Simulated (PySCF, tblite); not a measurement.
**C4H8GeO2S2: geometry, infrared bands and NMR shifts**

Wanted: the infrared bands and NMR shifts of C4H8GeO2S2 (`O=[C](O)[GeH]1[S]CCC[S]1`), by calculation.

Computed with tblite 0.8.0 and PySCF 2.14.0, with density-fitted response routines of our own, on a single molecule in the gas phase. Atoms count from 0, in the outputs and in this text.

**1. The molecule as given**

17 atoms, charge 0, multiplicity 1; geometry from: force field or distance geometry start.

Bonds of the start (Å): O0–C1 1.26, C1–O2 1.39, C1–Ge3 1.92, Ge3–S4 2.22, S4–C5 1.84, C5–C6 1.54, C6–C7 1.54, C7–S8 1.82, S8–Ge3 2.21, O2–H9 1.00, Ge3–H10 1.56, C5–H11 1.11, C5–H12 1.10, C6–H13 1.11, C6–H14 1.11, C7–H15 1.10, C7–H16 1.11.

**2. Relaxing the molecule with GFN2-xTB**

The job: settings as JSON, then the geometry in Å.

```
{"job": {"kind": "relax", "xc": "GFN2-xTB", "basis": "xTB"}, "charge": 0, "multiplicity": 1}
O      2.449200    -1.394500    -1.201100
C      2.201700    -0.400400    -0.464200
O      2.796600     0.825700    -0.718500
Ge     1.086800    -0.610600     1.079800
S     -0.532800    -2.078600     0.682000
C     -1.315400    -1.054500    -0.624800
C     -1.894400     0.261000    -0.076800
C     -0.848400     1.388500     0.049300
S      0.105900     1.298700     1.600300
H      3.385800     0.954900    -1.521700
H      1.937400    -1.107300     2.285400
H     -2.144700    -1.657600    -1.047900
H     -0.596800    -0.860800    -1.437400
H     -2.393100     0.083800     0.900600
H     -2.681600     0.607900    -0.782800
H     -0.173000     1.396600    -0.817700
H     -1.390200     2.359400     0.052100
```

On the command line:

```bash
$ OMP_NUM_THREADS=1 python probes_run.py task.json out
```

This one command runs all jobs of the session in turn.

What it wrote:

```text
step      E/eV     max force
  0    -795.33499    5.710
  1    -795.57101    5.446
  2    -795.74177    1.048
  3    -795.76508    0.515
  4    -795.79911    0.649
  5    -795.81339    0.490
  6    -795.82832    0.220
  7    -795.83321    0.167
  8    -795.83652    0.163
  9    -795.83835    0.113
 10    -795.83999    0.083
 11    -795.84119    0.071
 12    -795.84239    0.087
 13    -795.84351    0.082
 14    -795.84451    0.069
 15    -795.84545    0.072
 16    -795.84644    0.072
 17    -795.84736    0.078
 18    -795.84800    0.058
 19    -795.84842    0.049
 20    -795.84877    0.048
 21    -795.84910    0.058
 22    -795.84937    0.048
 23    -795.84955    0.033
 24    -795.84972    0.031
 25    -795.84990    0.041
 26    -795.85006    0.041
 27    -795.85018    0.024
 28    -795.85025    0.023
 29    -795.85033    0.027
 30    -795.85042    0.043
 31    -795.85052    0.040
 32    -795.85061    0.023
 33    -795.85067    0.019
 34    -795.85073    0.026
 35    -795.85081    0.037
 36    -795.85090    0.033
 37    -795.85099    0.021
 38    -795.85106    0.017
 39    -795.85110    0.021
 40    -795.85115    0.024
 41    -795.85120    0.023
 42    -795.85125    0.024
 43    -795.85132    0.021
 44    -795.85141    0.032
 45    -795.85155    0.041
 46    -795.85175    0.041
 47    -795.85197    0.045
 48    -795.85219    0.038
 49    -795.85241    0.036
 50    -795.85271    0.043
 51    -795.85313    0.059
 52    -795.85359    0.059
 53    -795.85405    0.066
 54    -795.85467    0.078
 55    -795.85494    0.222
 56    -795.85568    0.236
 57    -795.85696    0.095
 58    -795.85814    0.065
 59    -795.86106    0.442
 60    -795.86268    0.093
 61    -795.86414    0.142
 62    -795.85227    1.201
 63    -795.86678    0.090
 64    -795.86832    0.115
 65    -795.85690    1.462
 66    -795.87264    0.090
 67    -795.87529    0.137
 68    -795.86332    1.499
 69    -795.88026    0.133
 70    -795.88283    0.192
 71    -795.88014    1.141
 72    -795.88793    0.200
 73    -795.88988    0.253
 74    -795.89238    0.692
 75    -795.89588    0.319
 76    -795.89804    0.184
 77    -795.90326    0.415
 78    -795.90553    0.222
 79    -795.90813    0.134
 80    -795.91233    0.599
 81    -795.91789    0.192
 82    -795.92149    0.152
 83    -795.92509    0.352
 84    -795.92650    0.219
 85    -795.92932    0.230
 86    -795.93550    0.384
 87    -795.94161    0.323
 88    -795.94727    0.194
 89    -795.95054    0.090
 90    -795.90421    2.085
 91    -795.95208    0.128
 92    -795.95301    0.082
 93    -795.95483    0.367
 94    -795.95658    0.087
 95    -795.95760    0.081
 96    -795.96185    0.165
 97    -795.96305    0.074
 98    -795.96404    0.079
 99    -795.96563    0.093
100    -795.96666    0.102
101    -795.96798    0.092
102    -795.96921    0.093
103    -795.97031    0.092
104    -795.97122    0.055
105    -795.97192    0.102
106    -795.97241    0.107
107    -795.97303    0.075
108    -795.97378    0.083
109    -795.97520    0.086
110    -795.97713    0.093
111    -795.97916    0.088
112    -795.98045    0.076
113    -795.98122    0.051
114    -795.98159    0.121
115    -795.98185    0.073
116    -795.98216    0.040
117    -795.98225    0.037
118    -795.98238    0.043
119    -795.98250    0.033
120    -795.98269    0.032
121    -795.98284    0.027
122    -795.98294    0.034
123    -795.98303    0.031
124    -795.98312    0.028
125    -795.98323    0.031
126    -795.98335    0.031
127    -795.98345    0.026
128    -795.98353    0.017
129    -795.98362    0.027
130    -795.98376    0.041
131    -795.98400    0.054
132    -795.98435    0.055
133    -795.98471    0.043
134    -795.98492    0.023
135    -795.98502    0.021
136    -795.98508    0.025
137    -795.98516    0.023
138    -795.98525    0.021
139    -795.98534    0.027
140    -795.98545    0.028
141    -795.98558    0.029
142    -795.98570    0.029
143    -795.98580    0.026
144    -795.98587    0.019
145    -795.98592    0.016
146    -795.98596    0.017
147    -795.98599    0.016
148    -795.98601    0.011
149    -795.98602    0.006
```

Hardware: 1 thread of Arm Neoverse N1, shared host.

Step by step: (not every step is listed)

| step | energy from step 0 (eV) | largest force (eV/Å) |
| --- | --- | --- |
| 0 | 0.0000 | 5.7096 |
| 1 | -0.2360 | 5.4465 |
| 2 | -0.4068 | 1.0481 |
| 3 | -0.4301 | 0.5145 |
| 4 | -0.4641 | 0.6491 |
| 5 | -0.4784 | 0.4904 |
| 6 | -0.4933 | 0.2205 |
| 7 | -0.4982 | 0.1674 |
| 8 | -0.5015 | 0.1626 |
| 21 | -0.5141 | 0.0578 |
| 34 | -0.5157 | 0.0260 |
| 47 | -0.5170 | 0.0449 |
| 60 | -0.5277 | 0.0929 |
| 73 | -0.5549 | 0.2526 |
| 86 | -0.6005 | 0.3842 |
| 99 | -0.6306 | 0.0931 |
| 112 | -0.6455 | 0.0762 |
| 125 | -0.6482 | 0.0308 |
| 138 | -0.6503 | 0.0214 |
| 144 | -0.6509 | 0.0191 |
| 145 | -0.6509 | 0.0157 |
| 146 | -0.6510 | 0.0168 |
| 147 | -0.6510 | 0.0164 |
| 148 | -0.6510 | 0.0112 |
| 149 | -0.6510 | 0.0061 |

Distances of close pairs at the start and the end, largest changes first:

| bond | before (Å) | after (Å) | change (Å) |
| --- | --- | --- | --- |
| C1–Ge3 | 1.916 | 2.030 | +0.114 |
| C1–O2 | 1.386 | 1.322 | -0.065 |
| O0–C1 | 1.262 | 1.199 | -0.063 |
| Ge3–H10 | 1.557 | 1.521 | -0.035 |
| O2–H9 | 1.004 | 0.976 | -0.028 |
| C7–H16 | 1.112 | 1.089 | -0.023 |
| Ge3–S8 | 2.209 | 2.229 | +0.020 |
| C5–H11 | 1.109 | 1.089 | -0.020 |

The final coordinates are the input of the step that follows.

**3. Harmonic vibrations with GFN2-xTB**

The job: settings as JSON, then the geometry in Å.

```
{"job": {"kind": "ir", "xc": "GFN2-xTB", "basis": "xTB"}, "charge": 0, "multiplicity": 1}
O      1.853402     0.168485    -1.694186
C      2.272634    -0.087663    -0.600022
O      3.549263    -0.252990    -0.301182
Ge     1.145601    -0.331576     1.070440
S     -0.327295    -1.969795     0.733324
C     -1.319344    -1.112779    -0.562583
C     -2.010625     0.159594    -0.090935
C     -1.111075     1.388280    -0.067256
S     -0.040285     1.522024     1.427100
H      4.123969    -0.141469    -1.082234
H      2.042899    -0.642920     2.259072
H     -2.058151    -1.859492    -0.849091
H     -0.669294    -0.914743    -1.415880
H     -2.445849    -0.000252     0.898282
H     -2.827828     0.365762    -0.788745
H     -0.472934     1.426224    -0.951228
H     -1.712085     2.295340    -0.028391
```

What it wrote:

```text
mode    cm-1     km/mol
  1      40.4      2.29
  2      58.7      2.81
  3      69.4      2.22
  4     112.9      7.32
  5     138.4      0.54
  6     159.4      3.27
  7     249.8     16.12
  8     265.7      0.06
  9     298.3      7.20
 10     313.7     24.55
 11     373.7     27.48
 12     374.6     20.06
 13     441.8      1.03
 14     452.3     52.19
 15     568.3    181.54
 16     570.3    232.33
 17     632.5      6.58
 18     643.0      2.13
 19     666.9      1.05
 20     695.9    174.04
 21     826.5      1.53
 22     875.8      1.97
 23     932.5      4.96
 24    1009.6      2.05
 25    1073.6      0.08
 26    1114.0      0.77
 27    1118.5    256.20
 28    1196.1      0.15
 29    1201.3     83.06
 30    1205.1      1.43
 31    1265.8      3.49
 32    1266.7     19.26
 33    1334.4      0.19
 34    1436.3      3.59
 35    1448.0     11.63
 36    1458.3      7.22
 37    1768.3    371.81
 38    1845.4    320.83
 39    2951.4     21.65
 40    2970.0      1.53
 41    2970.6      0.49
 42    2985.8     20.35
 43    3006.8      8.60
 44    3007.7      7.52
 45    3322.4     11.27
```

Hardware: 1 thread of Arm Neoverse N1, shared host.

Which atoms move in the most intense modes:

| cm⁻¹ | km/mol | atoms |
| --- | --- | --- |
| 452 | 52.2 | C1 66 %, H9 25 % |
| 568 | 181.5 | H10 89 % |
| 570 | 232.3 | H10 71 % |
| 696 | 174.0 | H9 66 %, C1 17 %, O2 13 % |
| 1118 | 256.2 | O2 47 %, H9 22 %, C1 20 %, O0 10 % |
| 1201 | 83.1 | H9 48 %, C1 36 %, O2 10 % |
| 1768 | 371.8 | C1 60 %, O0 38 % |
| 1845 | 320.8 | H10 98 % |

**4. NMR shieldings: PBE0/pcSseg-1**

The job, as its differences from that of step 3:

```diff
@@ -1,2 +1,2 @@
-{"job": {"kind": "ir", "xc": "GFN2-xTB", "basis": "xTB"}, "charge": 0, "multiplicity": 1}
+{"job": {"kind": "nmr", "xc": "PBE0", "basis": "pcSseg-1"}, "charge": 0, "multiplicity": 1}
 O      1.853402     0.168485    -1.694186
```

Method: GIAO PBE0/pcSseg-1 NMR shielding, non-relativistic, gas phase.

What it wrote:

```text
coarse grid: 70904 points
cycle   1  E = -3179.7592084478  dE =  6.491e-01  |g| = 1.263e+00  |ddm| = 4.035e+00
cycle   2  E = -3179.2684934878  dE =  4.907e-01  |g| = 2.026e+00  |ddm| = 2.049e+00
cycle   3  E = -3179.9351869563  dE = -6.667e-01  |g| = 4.527e-01  |ddm| = 1.567e+00
cycle   4  E = -3179.9702609992  dE = -3.507e-02  |g| = 1.356e-01  |ddm| = 3.253e-01
cycle   5  E = -3179.9730177237  dE = -2.757e-03  |g| = 3.777e-02  |ddm| = 9.971e-02
cycle   6  E = -3179.9733081309  dE = -2.904e-04  |g| = 7.677e-03  |ddm| = 3.600e-02
cycle   7  E = -3179.9733181798  dE = -1.005e-05  |g| = 1.710e-03  |ddm| = 7.806e-03
cycle   8  E = -3179.9733187977  dE = -6.179e-07  |g| = 6.068e-04  |ddm| = 2.656e-03
final grid: 146760 points
cycle   9  E = -3179.9733642311  dE = -6.511e-08  |g| = 9.334e-04  |ddm| = 3.353e-03
cycle  10  E = -3179.9733638590  dE =  3.721e-07  |g| = 1.636e-03  |ddm| = 2.454e-03
cycle  11  E = -3179.9733644341  dE = -5.751e-07  |g| = 2.423e-04  |ddm| = 1.402e-03
cycle  12  E = -3179.9733644463  dE = -1.228e-08  |g| = 2.943e-05  |ddm| = 1.980e-04
cycle  13  E = -3179.9733644465  dE = -1.291e-10  |g| = 7.340e-06  |ddm| = 3.023e-05
converged SCF energy = -3179.9733644465

GIAO shielding tensors (ppm)
atom      isotropic    diamagn.    paramagn.     s11        s22        s33       span
  0 O     -132.009     404.001    -536.011   -402.202   -195.952    202.126    604.328
  1 C        5.175     256.430    -251.256    -91.848     35.971     71.402    163.250
  2 O      108.703     390.185    -281.482    -46.472    137.021    235.559    282.030
  3 Ge    1366.669    2756.093   -1389.424   1277.217   1391.824   1430.968    153.751
  4 S      572.707    1056.555    -483.848    454.806    601.257    662.057    207.252
  5 C      154.276     249.506     -95.230    139.962    154.890    167.976     28.014
  6 C      150.989     247.270     -96.281    138.777    145.342    168.848     30.071
  7 C      154.338     249.558     -95.220    140.040    154.901    168.073     28.033
  8 S      572.419    1056.594    -484.175    454.235    601.148    661.873    207.637
  9 H       25.037      28.264      -3.227     18.352     22.395     34.363     16.011
 10 H       26.017      27.637      -1.620     18.827     20.904     38.320     19.493
 11 H       28.965      29.692      -0.727     22.172     27.454     37.268     15.097
 12 H       28.038      31.306      -3.267     23.884     27.058     33.173      9.290
 13 H       29.579      29.749      -0.170     27.282     27.761     33.694      6.412
 14 H       29.501      29.227       0.274     24.044     27.706     36.754     12.710
 15 H       28.026      31.357      -3.331     23.857     27.072     33.149      9.292
 16 H       28.964      29.768      -0.804     22.174     27.452     37.268     15.094
```

Run time: 2.1 min. Hardware: 1 thread of Arm Neoverse N1, shared host; peak memory 1.1 GiB.

Shifts follow as δ = σ(reference) − σ, with reference shieldings (ppm) from runs at the same level and on the same kind of geometry: 1H TMS 31.72, 13C TMS 186.9, 17O H2O 336.1, 33S CS2 504, 73Ge GeMe4 1331. The references are single molecules in the gas phase, so shifts against H2O, NH3, PH3, H3PO4 or CFCl3 are not on the usual liquid scales and can be off by tens of ppm. Atoms listed in one row are averaged.

| atoms | environment | σ (ppm) | δ (ppm) |
| --- | --- | --- | --- |
| C1 | carbonyl carbon | 5.2 | 181.8 |
| C6 | sp3 CH2 in a ring | 151.0 | 35.9 |
| C5, C7 | sp3 CH2 bonded to S | 154.3 | 32.6 |
| H9 | hydrogen on an acid hydroxyl oxygen | 25.04 | 6.68 |
| H10 | hydrogen on a germanium bonded to C, 2 S, in a 6-membered ring | 26.02 | 5.70 |
| H12, H15 | hydrogen on an sp3 CH2 bonded to S | 28.03 | 3.68 |
| H11, H16 | hydrogen on an sp3 CH2 bonded to S | 28.96 | 2.75 |
| H14 | hydrogen on an sp3 CH2 in a ring | 29.50 | 2.22 |
| H13 | hydrogen on an sp3 CH2 in a ring | 29.58 | 2.14 |
| O0 | carbonyl oxygen | -132.0 | 468.1 |
| O2 | acid hydroxyl oxygen | 108.7 | 227.4 |
| Ge3 | germanium bonded to C, 2 S, H, in a 6-membered ring | 1367 | -36 |
| S4, S8 | sulfur bonded to C, Ge, in a 6-membered ring | 573 | -69 |

The run also stored atomic charges by several schemes (e):

| atoms | Mulliken | IAO | Hirshfeld | ESP fit |
| --- | --- | --- | --- | --- |
| O0 | -0.40 | -0.45 | -0.26 | -0.47 |
| C1 | 0.24 | 0.32 | 0.13 | 0.55 |
| O2 | -0.35 | -0.46 | -0.17 | -0.57 |
| Ge3 | 0.43 | 0.58 | 0.31 | 0.21 |
| S4, S8 | -0.17 | -0.16 | -0.10 | -0.23 |
| C5, C7 | -0.34 | -0.33 | -0.07 | -0.27 |
| C6 | -0.19 | -0.26 | -0.08 | 0.13 |

Mayer bond orders: O0–C1 1.88, C1–O2 1.13, C1–Ge3 0.70, Ge3–S4 1.05, S4–C5 0.98, C5–C6 1.01, C6–C7 1.01, C7–S8 0.98, S8–Ge3 1.05.

Ring of atoms Ge3, S4, C5, C6, C7, S8: NICS(0) -1.7, NICS(1) -0.7, NICS(1)zz 6.8 ppm (means of both faces).

The fields below are evaluated on a grid from the run's orbitals.

Frontier orbitals at PBE0/pcSseg-1, with the share of their density that lies nearest to each atom:

| orbital | energy (eV) | lies on |
| --- | --- | --- |
| HOMO | -6.80 | S4, S8 about 43 % each |
| LUMO | -0.82 | C1 35 %; O0 18 %; Ge3 15 % |

ELF in a plane through or near 7 of the atoms.

Ten even steps from '0' (0.00) to '9' (1.00):
```
0000000000000000000000000000
0000000000000000000000000000
0000000000000000000000000000
0000000000001100046100000000
0000000000023310599900000000
0000000000013212899910000000
0000001000001134399400000000
0000025312200043853000000000
0000147645610035585442000000
0000265651740002622997000000
0000265652740002623886000000
0000148745610035585332000000
0000025312100143863000000000
0000001000001134399400000000
0000000000014312799900000000
0000000000024310499900000000
0000000000002210045100000000
0000000000000000000000000000
0000000000000000000000000000
0000000000000000000000000000
```
The map spans 13.5 Å across and 9.5 Å up, centred on the molecule. Atoms in the plane (x, y in Å): C1 (-2.3, 0.0), O2 (-3.6, 0.0), C5 (1.2, -1.3), C6 (2.0, 0.0), C7 (1.2, 1.3), H11 (1.9, -2.1), H16 (1.9, 2.1).

On the surface of density 0.002 e/bohr³ the electrostatic potential runs from -1.20 V near O0 to 2.35 V near H9.

**5. What came out**

| quantity | value |
| --- | --- |
| strongest single infrared mode (GFN2-xTB) | 1768 cm⁻¹, 372 km/mol |
| zero-point energy (GFN2-xTB) | 72.5 kcal/mol |
| 13C shifts against TMS (PBE0/pcSseg-1, means over atoms taken as alike) | 181.8, 35.9, 32.6 ppm |
| 1H shifts against TMS (PBE0/pcSseg-1, means over atoms taken as alike) | 6.68, 5.70, 3.68, 2.75, 2.22, 2.14 ppm |
| 17O shifts against H2O (PBE0/pcSseg-1) | 468.1, 227.4 ppm |
| 73Ge shifts against GeMe4 (PBE0/pcSseg-1) | -36 ppm |
| 33S shifts against CS2 (PBE0/pcSseg-1, means over atoms taken as alike) | -69 ppm |
| surface potential, least and greatest | -1.20 V and 2.35 V |

Relaxing lowered the energy by 0.651 eV in 149 steps; the close pair that moved most is C1–Ge3, from 1.916 to 2.030 Å. No mode is imaginary among the 45: a minimum at this level. The strongest single mode, at 1768 cm⁻¹, moves mainly C1 and O0. GFN2-xTB is a fitted tight-binding method: band positions and strengths are rough. Its intensities can rank the bands wrongly. At PBE0/pcSseg-1: Shielding is most anisotropic at O0 (span 604 ppm, paramagnetic term -536 ppm). By nearest atom (PBE0/pcSseg-1), the HOMO sits on S4, S8 about 43 % each and the LUMO on C1 35 %; O0 18 %. Spin-orbit coupling is left out, which matters for shieldings and couplings at and beside the heavy atoms.
